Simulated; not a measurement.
This was printed by a script on the program through its Python package, for a ladder of methods at one geometry of C2H7ISi, SMILES C[SiH](C)I. What did the script look like? Use (for the species named): MP2, def2-SVP basis, multiplicity 1. The script varies method: mp2, ccsd, ccsd_t.

```xyz
11

C    -0.8235    1.2684   -0.0818
Si   -0.4590   -0.4915   -0.1145
C     1.2517   -0.8050    0.4139
I    -0.6580   -1.3234   -2.4096
H    -0.2062    1.8772   -0.7681
H    -0.7739    1.7415    0.9141
H    -1.8740    1.4903   -0.4193
H    -1.3571   -1.2119    0.7585
H     2.0079   -0.2734   -0.1733
H     1.4473   -0.4543    1.4755
H     1.5102   -1.8747    0.4252
```

```console
$ python c2h7isi.py
Hartree-Fock reference -665.304330 Ha
mp2      total -665.816279 Ha  correlation  -13.9308 eV  (88.4 % of the last)
ccsd     total -665.868519 Ha  correlation  -15.3523 eV  (97.4 % of the last)
ccsd_t   total -665.883729 Ha  correlation  -15.7663 eV  (100.0 % of the last)
```

One script that gives this output:

`c2h7isi.py`
```python
import dft as az

GEOMETRY = """
C    -0.82350    1.26840   -0.08180
Si   -0.45900   -0.49150   -0.11450
C     1.25170   -0.80500    0.41390
I    -0.65800   -1.32340   -2.40960
H    -0.20620    1.87720   -0.76810
H    -0.77390    1.74150    0.91410
H    -1.87400    1.49030   -0.41930
H    -1.35710   -1.21190    0.75850
H     2.00790   -0.27340   -0.17330
H     1.44730   -0.45430    1.47550
H     1.51020   -1.87470    0.42520
"""

geometry = az.Crystal.molecule()
for line in GEOMETRY.strip().splitlines():
    symbol, *xyz = line.split()
    geometry = geometry.atom(symbol, [float(v) for v in xyz])

calculation = geometry.calculation().basis(gaussian="def2-SVP")

methods = ["mp2", "ccsd", "ccsd_t"]
reports = [calculation.correlation(m).run().report for m in methods]
print(f"Hartree-Fock reference {reports[0]['reference_energy_ev'] / 27.211386246:.6f} Ha")
best = reports[-1]["free_energy_ev"] - reports[-1]["reference_energy_ev"]
for method, each in zip(methods, reports):
    gained = each["free_energy_ev"] - each["reference_energy_ev"]
    print(f"{method:8s} total {each['free_energy_ev'] / 27.211386246:.6f} Ha  correlation {gained:9.4f} eV  ({100 * gained / best:.1f} % of the last)")
```

Total energies depend on the basis set; only differences at equal settings carry meaning. The geometry is a force-field or estimated start, not a minimum of this method, and the basis set is short of its limit. A lower total doesn't mark the better method: functionals have no common bound, and MP2 and coupled cluster aren't variational. def2 sets replace the cores of elements past krypton by effective core potentials. Inner cores stay frozen; a filled d shell under the valence of the heavier atoms is correlated with it. Run time: 38 s on 1 thread of Arm Neoverse V2, with other jobs on the host, peak memory 0.6 GiB.
